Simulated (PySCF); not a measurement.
# One shape, several levels: CH4BNO2 (SMILES NB(O)C=O)

Aim: a comparison of 5 runs (HF/STO-3G, TPSSh/STO-3G, wB97X/STO-3G, B3LYP/6-31G*, CCSD/pcseg-1) of CH4BNO2. Input form: a Python script.

Program for the calculation: PySCF 2.14.0.

### Step 1. The structure to begin with

The species is CH4BNO2 (9 atoms), meant as a singlet with charge 0. SMILES: `NB(O)C=O`. The shape is that of a PBE0-D4/def2-TZVP optimisation. This is one conformer, not always the lowest.

Bond lengths: N1–B2 1.394 Å, B2–O3 1.366 Å, B2–C4 1.605 Å, C4–O5 1.211 Å, N1–H6 1.004 Å, N1–H7 1.007 Å, O3–H8 0.959 Å, C4–H9 1.115 Å. Angles: N1–B2–O3 127.1°, N1–B2–C4 116.4°, O3–B2–C4 116.5°, B2–C4–O5 121.9°, B2–N1–H6 126.7°, B2–N1–H7 118.4°, B2–O3–H8 115.3°, B2–C4–H9 119.0°, O5–C4–H9 119.0°, H6–N1–H7 114.8°.

### Step 2. Energy and forces at HF/STO-3G (run 1)

File start.xyz:

```xyz
9
CH4BNO2
N      0.857700     0.125300    -0.929400
B     -0.002000    -0.310300     0.077200
O     -0.163100    -1.589800     0.527000
C     -0.900700     0.815700     0.784900
O     -0.838600     1.980800     0.462200
H      1.485000    -0.442200    -1.470700
H      0.870800     1.106500    -1.157600
H      0.382300    -2.248400     0.091800
H     -1.602800     0.516100     1.597600
```

File calc.py:

```python
import pyscf.grad
from pyscf import gto

molecule = gto.Mole()
molecule.atom = 'start.xyz'
molecule.max_memory = 1860
molecule.basis = 'sto-3g'
molecule.charge = 0
molecule.verbose = 4
molecule.build()

hf = molecule.RHF()
hf.conv_tol = 1e-10
hf.kernel()
if not hf.converged:
    hf = hf.newton().run(hf.mo_coeff, hf.mo_occ)

etot = hf.e_tot
print('E = %.10f Eh' % etot)
grad = hf.Gradients().kernel()
dip = hf.dip_moment()
pop, q = hf.mulliken_pop()
```

Launch:

```
$ OMP_NUM_THREADS=1 python calc.py
```

The program printed:

```text
PySCF version 2.14.0

[... 65 lines left out ...]
converged SCF energy = -265.586981037323
[... 12 lines left out ...]
Dipole moment(X, Y, Z, Debye):  1.85022, -1.75007, -1.57808
[... 39 lines left out ...]
charge of    8H =      0.02878
```

It took 1.1 s on 1 thread of Arm Neoverse V2, shared host; peak memory 0.12 GiB.

### Step 3. Energy and forces at TPSSh/STO-3G (run 2)

File geometry.xyz:

```xyz
9

N      0.857700     0.125300    -0.929400
B     -0.002000    -0.310300     0.077200
O     -0.163100    -1.589800     0.527000
C     -0.900700     0.815700     0.784900
O     -0.838600     1.980800     0.462200
H      1.485000    -0.442200    -1.470700
H      0.870800     1.106500    -1.157600
H      0.382300    -2.248400     0.091800
H     -1.602800     0.516100     1.597600
```

File run.py:

```python
from pyscf import gto, dft

system = gto.M(
    atom='geometry.xyz',
    max_memory=1860,
    verbose=4,
    basis='sto-3g',
    spin=0,
)

myscf = dft.RKS(system)
myscf.xc = 'tpssh'
myscf.grids.level = 5
myscf.conv_tol = 1e-10
myscf.kernel()
if not myscf.converged:
    myscf = myscf.newton().run(myscf.mo_coeff, myscf.mo_occ)

e_tot = myscf.e_tot
print('Final energy', e_tot)
grad = myscf.nuc_grad_method().kernel()
dip = myscf.dip_moment()
pop, q = myscf.mulliken_pop()
```

Launch:

```
$ OMP_NUM_THREADS=1 python run.py
```

The program printed:

```text
PySCF version 2.14.0

[... 78 lines left out ...]
converged SCF energy = -267.058410864541
Final energy -267.0584108645413
[... 12 lines left out ...]
Dipole moment(X, Y, Z, Debye):  2.06190, -1.91806, -1.76644
[... 39 lines left out ...]
charge of    8H =      0.03011
```

Run time: 13 s. Hardware: 1 thread of Arm Neoverse V2, shared host; peak memory 0.36 GiB.

Runs 3 to 4 aren't shown in full; the table further down has their settings and results.

### Step 4. The energy at CCSD/pcseg-1 (run 5)

File input.xyz:

```xyz
9

N      0.857700     0.125300    -0.929400
B     -0.002000    -0.310300     0.077200
O     -0.163100    -1.589800     0.527000
C     -0.900700     0.815700     0.784900
O     -0.838600     1.980800     0.462200
H      1.485000    -0.442200    -1.470700
H      0.870800     1.106500    -1.157600
H      0.382300    -2.248400     0.091800
H     -1.602800     0.516100     1.597600
```

File job.py:

```python
from pyscf import gto, cc

mol = gto.M(
    atom='input.xyz',
    verbose=4,
    max_memory=1860,
    basis='pcseg-1',
)

mf = mol.RHF()
mf.conv_tol = 1e-10
mf.kernel()
if not mf.converged:
    mf = mf.newton().run(mf.mo_coeff, mf.mo_occ)

mycc = cc.CCSD(mf, frozen=5)
mycc.kernel()
e_tot = mycc.e_tot
print('Final energy', e_tot)
mf.analyze()
```

Launch:

```
$ OMP_NUM_THREADS=1 python job.py
```

The program printed:

```text
PySCF version 2.14.0

[... 109 lines left out ...]
MO #5   energy= -7.63142978917633  occ= 2
[... 16 lines left out ...]
MO #22  energy= 0.189602338360895  occ= 0
[... 16 lines left out ...]
MO #39  energy= 0.94138053912184   occ= 0
[... 16 lines left out ...]
MO #56  energy= 1.79002385397555   occ= 0
[... 16 lines left out ...]
MO #73  energy= 2.73406682766722   occ= 0
[... 16 lines left out ...]
MO #90  energy= 3.98209366707734   occ= 0
[... 102 lines left out ...]
Dipole moment(X, Y, Z, Debye):  2.12336, -2.99798, -1.59251
```

Wall time 25 s (1 thread of Arm Neoverse V2, shared host); peak memory 0.54 GiB.

### Step 5. Overview of the runs

| run | level | integration grid | task | energy (Eh) | dipole moment (D) of the reference | HOMO energy (eV) | LUMO energy (eV) | wall time |
| --- | --- | --- | --- | --- | --- | --- | --- | --- |
| 1 | HF/STO-3G | – | gradient | -265.586981 | 3.00 | -8.05 | 7.13 | 1.1 s |
| 2 | TPSSh/STO-3G | 5 | gradient | -267.058411 | 3.32 | -2.35 | 1.78 | 13 s |
| 3 | wB97X/STO-3G | 5 | gradient | -266.967597 | 3.25 | -5.77 | 4.90 | 9.3 s |
| 4 | B3LYP/6-31G* (spherical functions) | 5 | gradient | -270.629268 | 3.81 | -6.23 | -1.16 | 25 s |
| 5 | CCSD/pcseg-1 | – | energy | -269.847390 | 4.00 | -10.97 | 2.73 | 25 s |

### Step 6. Results

```
                                          quantity          value
                               run 5: total energy  -269.84739 Eh
       run 5: dipole moment (Hartree–Fock density)         4.00 D
        run 5: HOMO energy (Hartree–Fock orbitals)      -10.97 eV
        run 5: LUMO energy (Hartree–Fock orbitals)        2.73 eV
      run 5: HOMO–LUMO gap (Hartree–Fock orbitals)       13.71 eV
run 5: correlation energy (5 core orbitals frozen)     -770.8 mEh
                              run 5: T1 diagnostic          0.015
```

Over runs 1, 2, 3, 4 the dipole moment (its size) runs from 3.00 D (HF/STO-3G) to 3.81 D (B3LYP/6-31G*). The two ends differ in method and basis. Over runs 1, 2, 3, 4 the HOMO–LUMO gap runs from 4.13 eV (TPSSh/STO-3G) to 15.19 eV (HF/STO-3G). Exact exchange widens orbital gaps. Totals of different functionals can't be ranked against each other. In runs 1, 2, 3 the basis is minimal, so the values are rough. All runs together took 73 s, the longest 25 s.
